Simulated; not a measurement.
# VCo: the cost of one run

Computed with an electronic-structure code (DFT PBEsol, scalar-relativistic, plane waves, PAW, unless a step's input says otherwise).

1 further run of the same task is left out (set aside as unsound or not needed). Runs told in other sessions of the task aren't counted.

## (1) Starting point

It takes space group Pm-3m (No. 221, cubic). The conventional cell has a = 3.072 Å, b = 3.072 Å, c = 3.072 Å, α = 90.00°, β = 90.00°, γ = 90.00°. Around Sc (site symmetry m-3m) lie 8 Co at 2.66 Å. Co (site symmetry m-3m) is surrounded by 8 Sc at 2.66 Å.

As a file:

```
Sc Co
1.0
     3.07172    0.00000    0.00000
     0.00000    3.07172    0.00000
     0.00000    0.00000    3.07172
Sc Co
1 1
Cartesian
  1.5359 1.5359 1.5359
  0.0000 0.0000 0.0000
```

It is the result of an earlier relaxation at this level (volume 14.49 Å³/atom; gap on the mesh: none (metal)).

## (2) Swap Sc → V

VCo starts from the relaxed positions of ScCo, with all lengths scaled by 0.960, a guess from tabulated radii. Atoms that may carry a moment start with parallel spins.

## (3) Probe: one point at the start (VCo)

Input file input.yaml:

```yaml
crystal:
  lattice:
    - [2.9503750369, 0.0, 0.0]
    - [0.0, 2.9503750369, 0.0]
    - [0.0, 0.0, 2.9503750369]
  atoms:
    - { symbol: V, position: [0.5, 0.5, 0.5], spin: 2.0 }
    - { symbol: Co, position: [0.0, 0.0, 0.0], spin: 3.0 }
basis:
  ecutwfc: 420
kpoints:
  mp_grid: { grid: [6, 6, 6] }
hamiltonian:
  xc: pbesol
scf:
  occupations: { method: gaussian, width: 0.1 }
  lower_state_search: "off"
output:
  forces: true
  stress: true
  eigenvalues: true
  populations: true
magnetization:
  spin_polarized: true
```

Command:

```sh
$ dft run input.yaml --threads 1 --pin off --max-ram 2560MiB --backend cpu --events-out ev --progress --plain --runs-dir out
```

Q: Estimate wall time and peak memory on 1 thread of Arm Neoverse V1, shared host.

About 2.8 s, with a peak of 0.28 GiB.
